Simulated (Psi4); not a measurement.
# SiCNCl2 (SMILES N#C[Si](Cl)Cl): UCCSD(T)/def2-SVP

Aim: the energy change on altering one bond length of SiCNCl2 at UCCSD(T)/def2-SVP, from 2 runs. 

Program for the calculation: Psi4 1.11.

1 further run of the same task is left out (set aside as unsound or not needed).

### Step 1. The molecule

The species is SiCNCl2 (5 atoms), meant as a doublet with charge 0. As SMILES, `N#C[Si](Cl)Cl`. The shape is that of a PBE0-D4/def2-TZVP optimisation.

Bond lengths: N1–C2 1.153 Å, C2–Si3 1.837 Å, Si3–Cl4 2.030 Å, Si3–Cl5 2.030 Å. Angles: N1–C2–Si3 173.8°, C2–Si3–Cl4 108.0°, C2–Si3–Cl5 108.0°, Cl4–Si3–Cl5 112.0°.

### Step 2. The energy at UCCSD(T)/def2-SVP

run.py

```python
import psi4

psi4.set_memory(2200000000)
psi4.set_num_threads(1)
psi4.set_output_file('ccl2nsi.out', False)

m = psi4.geometry("""
0 2
N      1.201600    -1.321300     1.493500
C      0.679800    -0.711000     0.665600
Si    -0.019800     0.182100    -0.779800
Cl    -1.952900    -0.397300    -0.997900
Cl     0.141100     2.173800    -0.422800
units angstrom
symmetry c1
no_reorient
no_com
""")

psi4.set_options({
    'basis': 'def2-SVP',
    'reference': 'uhf',
    'puream': True,
    'e_convergence': 1e-09,
    'd_convergence': 1e-08,
    'scf_type': 'pk',
    'num_frozen_docc': 17,
    'maxiter': 100,
})

result = psi4.energy("ccsd(t)")
print('E =', round(result, 9))
```

Command:

```console
$ python run.py
```

ccl2nsi.out:

```text
[...]
  Running in c1 symmetry.
[...]
  Nuclear repulsion =  295.386725315522369
[...]
  Multiplicity = 2
[...]
  Nalpha       = 31
  Nbeta        = 30
[...]
    Number of basis functions: 82
[...]
   @UHF iter   1: -1299.72091284772250   -6.76453e-01   4.94546e-03 DIIS/ADIIS
[...]
   @UHF iter  22: -1299.85440914685614   -7.95808e-12   9.23259e-09 DIIS
[...]
   @S^2 Observed:                7.784746560E-01
[...]
    Orbital Energies [Eh]
    ---------------------
    Alpha Occupied:
       1A   -104.828689     2A   -104.828635     3A    -68.895925
       4A    -15.616738     5A    -11.281917     6A    -10.593391
       7A    -10.593388     8A     -8.068939     9A     -8.068933
      10A     -8.065356    11A     -8.065350    12A     -8.064716
      13A     -8.064714    14A     -6.261405    15A     -4.375297
      16A     -4.368447    17A     -4.367757    18A     -1.241124
      19A     -1.157119    20A     -1.127408    21A     -0.813546
      22A     -0.651560    23A     -0.593194    24A     -0.587948
      25A     -0.560121    26A     -0.521959    27A     -0.521484
      28A     -0.504134    29A     -0.499685    30A     -0.487101
      31A     -0.387816
[...]
  @UHF Final Energy: -1299.85440914685614
   => Energetics <=
    Nuclear Repulsion Energy =            295.3867253155223693
    One-Electron Energy =               -2382.9897713585369274
    Two-Electron Energy =                 787.7486368961587004
    Total Energy =                      -1299.8544091468561419
  UHF NO Occupations:
  HONO-2 :   29  A 1.9973173
  HONO-1 :   30  A 1.9899992
  HONO-0 :   31  A 1.0000000
  LUNO+0 :   32  A 0.0100008
  LUNO+1 :   33  A 0.0026827
[...]
 Multipole Moments:
 ------------------------------------------------------------------------------------
     Multipole            Electronic (a.u.)      Nuclear  (a.u.)        Total (a.u.)
 ------------------------------------------------------------------------------------
 L = 1.  Multiply by 2.5417464519 to convert [e a0] to [Debye]
 Dipole X            :         34.9409516          -35.1258513           -0.1848996
 Dipole Y            :        -35.9861358           36.3485041            0.3623683
 Dipole Z            :         38.0214011          -38.9680424           -0.9466413
 Magnitude           :                                                    1.0303535
[...]
      * MP2 total energy                      = -1300.460356898983036
[...]
      * CCSD total energy                     = -1300.493646187718923
[...]
      * CCSD(T) total energy                     = -1300.515466363196765
```

On the terminal:

```text
E = -1300.515466363
```

Wall time 79 s (1 thread of Intel Xeon Platinum 8375C at 2.90GHz (Ice Lake), shared host); peak memory 0.44 GiB.

### Step 3. The distorted shape at the same level

ccl2nsi.xyz

```xyz
5
CCl2NSi
N      1.462505    -1.626456     1.907458
C      0.679800    -0.711000     0.665600
Si    -0.019800     0.182100    -0.779800
Cl    -1.952900    -0.397300    -0.997900
Cl     0.141100     2.173800    -0.422800
```

ccl2nsi_ase.py

```python
import numpy as np
from ase.calculators.psi4 import Psi4
from ase.io import read

atoms = read('ccl2nsi.xyz')
calc = Psi4(atoms=atoms, method='ccsd(t)', basis='def2-SVP', memory='2200MB', num_threads=1, charge=0, multiplicity=2, label='calc', reference='uhf')
calc.psi4.set_options({'puream': True, 'e_convergence': 1e-09, 'd_convergence': 1e-08, 'scf_type': 'pk', 'num_frozen_docc': 17, 'maxiter': 100})
atoms.calc = calc

print(f'energy: {atoms.get_potential_energy():.6f} eV')
```

Command:

```console
$ python ccl2nsi_ase.py
```

calc.dat:

```text
[...]
  Running in c1 symmetry.
[...]
  Nuclear repulsion =  282.710157928675358
[...]
  Multiplicity = 2
[...]
  Nalpha       = 31
  Nbeta        = 30
[...]
    Number of basis functions: 82
[...]
   @UHF iter   1: -1299.32540315589858   -1.09358e+00   5.85164e-03 DIIS/ADIIS
[...]
   @UHF iter  39: -1299.59368962452095    6.13909e-12   6.62811e-09 DIIS
[...]
   @S^2 Observed:                1.617758978E+00
[...]
    Orbital Energies [Eh]
    ---------------------
    Alpha Occupied:
       1A   -104.830013     2A   -104.829960     3A    -68.891536
       4A    -15.685451     5A    -11.358022     6A    -10.594656
       7A    -10.594654     8A     -8.070160     9A     -8.070155
      10A     -8.066448    11A     -8.066442    12A     -8.066081
      13A     -8.066079    14A     -6.257733    15A     -4.371188
      16A     -4.364972    17A     -4.363875    18A     -1.158167
      19A     -1.127950    20A     -1.060179    21A     -0.834196
      22A     -0.665130    23A     -0.591379    24A     -0.552918
      25A     -0.543145    26A     -0.531278    27A     -0.511319
      28A     -0.499894    29A     -0.492101    30A     -0.387745
      31A     -0.370799
[...]
  @UHF Final Energy: -1299.59368962452095
   => Energetics <=
    Nuclear Repulsion Energy =            282.7101579286753577
    One-Electron Energy =               -2357.5259480017703027
    Two-Electron Energy =                 775.2221004485738831
    Total Energy =                      -1299.5936896245209482
  UHF NO Occupations:
  HONO-2 :   29  A 1.9679907
  HONO-1 :   30  A 1.4897626
  HONO-0 :   31  A 1.0000000
  LUNO+0 :   32  A 0.5102374
  LUNO+1 :   33  A 0.0320093
[...]
 Multipole Moments:
 ------------------------------------------------------------------------------------
     Multipole            Electronic (a.u.)      Nuclear  (a.u.)        Total (a.u.)
 ------------------------------------------------------------------------------------
 L = 1.  Multiply by 2.5417464519 to convert [e a0] to [Debye]
 Dipole X            :         -1.3614770            1.1381226           -0.2233544
 Dipole Y            :          1.4963098           -1.0924929            0.4038169
 Dipole Z            :         -1.7318801            0.7399240           -0.9919560
 Magnitude           :                                                    1.0940439
[...]
      * MP2 total energy                      = -1300.195975272547230
[...]
      * CCSD total energy                     = -1300.272202520925475
[...]
      * CCSD(T) total energy                     = -1300.309911594767527
```

On the terminal:

```text
energy: -35383.234956 eV
```

Run time: 1.9 min. Hardware: 1 thread of Intel Xeon Platinum 8375C at 2.90GHz (Ice Lake), shared host; peak memory 0.45 GiB.

### Step 4. Summary of results

Level: UCCSD(T)/def2-SVP, 17 core orbitals frozen.

```
                                                                   quantity           value
                                                  first shape: total energy  -1300.51547 Eh
    first shape: HOMO energy (Hartree–Fock orbitals) (highest over α and β)       -10.55 eV
     first shape: LUMO energy (Hartree–Fock orbitals) (lowest over α and β)         0.01 eV
                  first shape: correlation energy (17 core orbitals frozen)      -661.1 mEh
                                                first shape: (T) correction      -21.82 mEh
                             first shape: ⟨S²⟩ of the reference determinant           0.778
                                                 first shape: T1 diagnostic           0.025
                                              distorted shape: total energy  -1300.30991 Eh
distorted shape: HOMO energy (Hartree–Fock orbitals) (highest over α and β)       -10.09 eV
 distorted shape: LUMO energy (Hartree–Fock orbitals) (lowest over α and β)        -0.07 eV
              distorted shape: correlation energy (17 core orbitals frozen)      -716.2 mEh
                                            distorted shape: (T) correction      -37.71 mEh
                         distorted shape: ⟨S²⟩ of the reference determinant           1.618
                                             distorted shape: T1 diagnostic           0.117
          energy change with the N1–C2 bond stretched from 1.153 to 1.730 Å        5.593 eV
```

With the N1–C2 bond stretched from 1.153 to 1.730 Å the energy rises by 5.59 eV (540 kJ/mol). The first shape isn't relaxed at this level, so the change isn't measured from a minimum. With no_com the log's rotational constants are taken about the origin, not the centre of mass, so they aren't the molecule's. The triples (first shape) make up 3.3 % of the correlation energy. ⟨S²⟩ (distorted shape) is 1.62 where a pure doublet has 0.75: the reference is spin-contaminated. The T1 diagnostic (distorted shape) of 0.117 is above the customary mark for such species, so a single reference may not serve. The triples (distorted shape) make up 5.3 % of the correlation energy.
